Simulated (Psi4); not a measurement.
# UMP2/6-31G(d) (spherical functions) run of C2HF2Ge (SMILES C#[C][Ge]([F])[F])

What is the vertical ionisation energy of C2HF2Ge at UMP2/6-31G* (spherical functions)? 

The results are computed with Psi4 1.11.

2 further runs of the same task are left out: 2 set aside as unsound or not needed. Runs told in other sessions of the task aren't counted.

### 1 The molecule

C2HF2Ge has 6 atoms, charge 0, and is taken as a doublet. SMILES: `C#[C][Ge]([F])[F]`. The shape is that of a PBE0-D4/def2-TZVP optimisation.

Bond lengths: C1–C2 1.206 Å, C2–Ge3 1.892 Å, Ge3–F4 1.728 Å, Ge3–F5 1.728 Å, C1–H6 1.067 Å. Angles: C1–C2–Ge3 171.1°, C2–Ge3–F4 108.5°, C2–Ge3–F5 108.5°, F4–Ge3–F5 104.7°, C2–C1–H6 178.2°.

### 2 The energy at UMP2/6-31G(d) (spherical functions)

Contents of input.dat:

```
memory 2200 MB

molecule {
  0 2
  C     -0.35923694     0.97963402     3.19911736
  C     -0.24831001     0.38588207     1.00212176
  Ge    -0.54726469    -0.26399474    -2.50029664
  F     -0.52269825    -3.49712717    -2.95761036
  F      2.15976799     0.80143285    -3.98392062
  H     -0.40288961     1.47341946     5.15328314
  units au
  symmetry c1
  no_reorient
  no_com
}

set {
  reference       uhf
  puream          true
  e_convergence   1e-09
  d_convergence   1e-08
  scf_type        pk
  num_frozen_docc 13
  mp2_type        conv
  maxiter         100
}

energy("mp2/6-31G*")
```

Run with:

```sh
$ psi4 -i input.dat -o output.dat -n 1
```

output.dat:

```text
[...]
  Running in c1 symmetry.
[...]
  Nuclear repulsion =  338.439494839305610
[...]
  Multiplicity = 2
[...]
  Nalpha       = 32
  Nbeta        = 31
[...]
    Number of basis functions: 90
[...]
   @UHF iter   1: -2349.31065797745077   -4.17101e+00   2.55078e-02 ADIIS/DIIS
[...]
   @UHF iter  23: -2350.24752733976129   -5.91172e-12   7.73009e-09 DIIS
[...]
   @S^2 Observed:                7.622687320E-01
[...]
    Orbital Energies [Eh]
    ---------------------
    Alpha Occupied:
       1A   -405.333535     2A    -52.264087     3A    -46.355702
       4A    -46.353766     5A    -46.353370     6A    -26.279128
       7A    -26.279096     8A    -11.277482     9A    -11.253526
      10A     -7.297264    11A     -5.273951    12A     -5.269298
      13A     -5.268287    14A     -1.739304    15A     -1.730694
      16A     -1.722929    17A     -1.720058    18A     -1.719643
      19A     -1.561287    20A     -1.538340    21A     -1.052776
      22A     -0.815033    23A     -0.748805    24A     -0.674429
      25A     -0.672275    26A     -0.657432    27A     -0.633870
      28A     -0.614838    29A     -0.604506    30A     -0.449539
      31A     -0.432465    32A     -0.394336
[...]
  @UHF Final Energy: -2350.24752733976129
   => Energetics <=
    Nuclear Repulsion Energy =            338.4394948393056097
    One-Electron Energy =               -3949.3389817818115262
    Two-Electron Energy =                1260.6519596027442276
    Total Energy =                      -2350.2475273397617457
  UHF NO Occupations:
  HONO-2 :   30  A 1.9992180
  HONO-1 :   31  A 1.9954912
  HONO-0 :   32  A 1.0000000
  LUNO+0 :   33  A 0.0045088
  LUNO+1 :   34  A 0.0007820
[...]
 Multipole Moments:
 ------------------------------------------------------------------------------------
     Multipole            Electronic (a.u.)      Nuclear  (a.u.)        Total (a.u.)
 ------------------------------------------------------------------------------------
 L = 1.  Multiply by 2.5417464519 to convert [e a0] to [Debye]
 Dipole X            :          6.0085420           -6.8270137           -0.8184718
 Dipole Y            :         23.7608942          -23.0425646            0.7183296
 Dipole Z            :        112.9932640         -112.1225534            0.8707106
 Magnitude           :                                                    1.3942849
[...]
	SCS-MP2 Total Energy (a.u.)        : -2351.02453517357162
	SOS-MP2 Total Energy (a.u.)        : -2350.94446375605639
	SCSN-MP2 Total Energy (a.u.)       : -2350.67030442424129
[...]
	SOS-PI-MP2 Total Energy (a.u.)     : -2351.06061982543906
[...]
	MP2 Total Energy (a.u.)            : -2351.06852193921941
[...]
```

It took 11 s on 1 thread of Intel Xeon Platinum 8259CL at 2.50GHz (Skylake/Cascade Lake), shared host; peak memory 0.47 GiB.

### 3 The singlet cation at the same level

Contents of job.dat:

```
memory 2200 mb

molecule molecule1 {
  1 1
  C     -0.190100     0.518400     1.692900
  C     -0.131400     0.204200     0.530300
  Ge    -0.289600    -0.139700    -1.323100
  F     -0.276600    -1.850600    -1.565100
  F      1.142900     0.424100    -2.108200
  H     -0.213200     0.779700     2.727000
  symmetry c1
}

set basis 6-31G*
set puream true
set e_convergence 1e-09
set d_convergence 1e-08
set scf_type pk
set num_frozen_docc 13
set mp2_type conv

energy('mp2')
```

Run with:

```sh
$ psi4 -n 1 job.dat job.out
```

job.out:

```text
[...]
  Running in c1 symmetry.
[...]
  Nuclear repulsion =  338.439495053189944
[...]
  Multiplicity = 1
[...]
  Nalpha       = 31
  Nbeta        = 31
[...]
    Number of basis functions: 90
[...]
   @RHF iter   1: -2349.04736907977895   -3.90772e+00   2.50316e-02 DIIS/ADIIS
[...]
   @RHF iter  14: -2349.88367562876920   -1.45519e-11   7.35825e-09 DIIS
[...]
    Orbital Energies [Eh]
    ---------------------
    Doubly Occupied:
       1A   -405.651132     2A    -52.578943     3A    -46.671955
       4A    -46.669192     5A    -46.668571     6A    -26.535254
       7A    -26.535221     8A    -11.519024     9A    -11.489648
      10A     -7.607742    11A     -5.586433    12A     -5.580599
      13A     -5.579281    14A     -2.045766    15A     -2.042040
      16A     -2.036216    17A     -2.032794    18A     -2.029790
      19A     -1.799955    20A     -1.778125    21A     -1.274467
      22A     -1.035135    23A     -0.959458    24A     -0.902987
      25A     -0.897015    26A     -0.883714    27A     -0.860193
      28A     -0.852942    29A     -0.830763    30A     -0.652077
      31A     -0.647369
[...]
  @RHF Final Energy: -2349.88367562876920
   => Energetics <=
    Nuclear Repulsion Energy =            338.4394950531899440
    One-Electron Energy =               -3932.1787340640821640
    Two-Electron Energy =                1243.8555633821226820
    Total Energy =                      -2349.8836756287691969
[...]
 Multipole Moments:
 ------------------------------------------------------------------------------------
     Multipole            Electronic (a.u.)      Nuclear  (a.u.)        Total (a.u.)
 ------------------------------------------------------------------------------------
 L = 1.  Multiply by 2.5417464519 to convert [e a0] to [Debye]
 Dipole X            :         -2.5578156            1.0174442           -1.5403715
 Dipole Y            :         -0.0123917            1.2773611            1.2649693
 Dipole Z            :         -6.7344644            8.0078096            1.2733452
 Magnitude           :                                                    2.3652272
[...]
	SCS-MP2 Total Energy (a.u.)        : -2350.67820780951251
	SOS-MP2 Total Energy (a.u.)        : -2350.59715437317982
	SCSN-MP2 Total Energy (a.u.)       : -2350.31163777260645
[...]
	SOS-PI-MP2 Total Energy (a.u.)     : -2350.71606749724833
[...]
	MP2 Total Energy (a.u.)            : -2350.72140155810985
[...]
```

It took 8.7 s on 1 thread of Intel Xeon Platinum 8259CL at 2.50GHz (Skylake/Cascade Lake), shared host; peak memory 0.47 GiB.

### 4 Results

At UMP2/6-31G* (spherical functions), 13 core orbitals frozen:

| quantity | value |
| --- | --- |
| doublet C2HF2Ge: total energy | -2351.06852 Eh |
| doublet C2HF2Ge: HOMO energy (Hartree–Fock orbitals) (highest over α and β) | -10.73 eV |
| doublet C2HF2Ge: LUMO energy (Hartree–Fock orbitals) (lowest over α and β) | 0.05 eV |
| doublet C2HF2Ge: correlation energy (13 core orbitals frozen) | -821.0 mEh |
| doublet C2HF2Ge: ⟨S²⟩ of the reference determinant | 0.762 |
| singlet cation: total energy | -2350.72140 Eh |
| singlet cation: HOMO energy (Hartree–Fock orbitals) | -17.62 eV |
| singlet cation: LUMO energy (Hartree–Fock orbitals) | -8.87 eV |
| singlet cation: HOMO–LUMO gap (Hartree–Fock orbitals) | 8.74 eV |
| singlet cation: correlation energy (13 core orbitals frozen) | -837.7 mEh |
| vertical ionisation energy (to the singlet cation) | 9.446 eV |

What this shows: The vertical ionisation energy comes to 9.45 eV (911 kJ/mol). Only the singlet of the ionised species was computed; a triplet could lie lower.
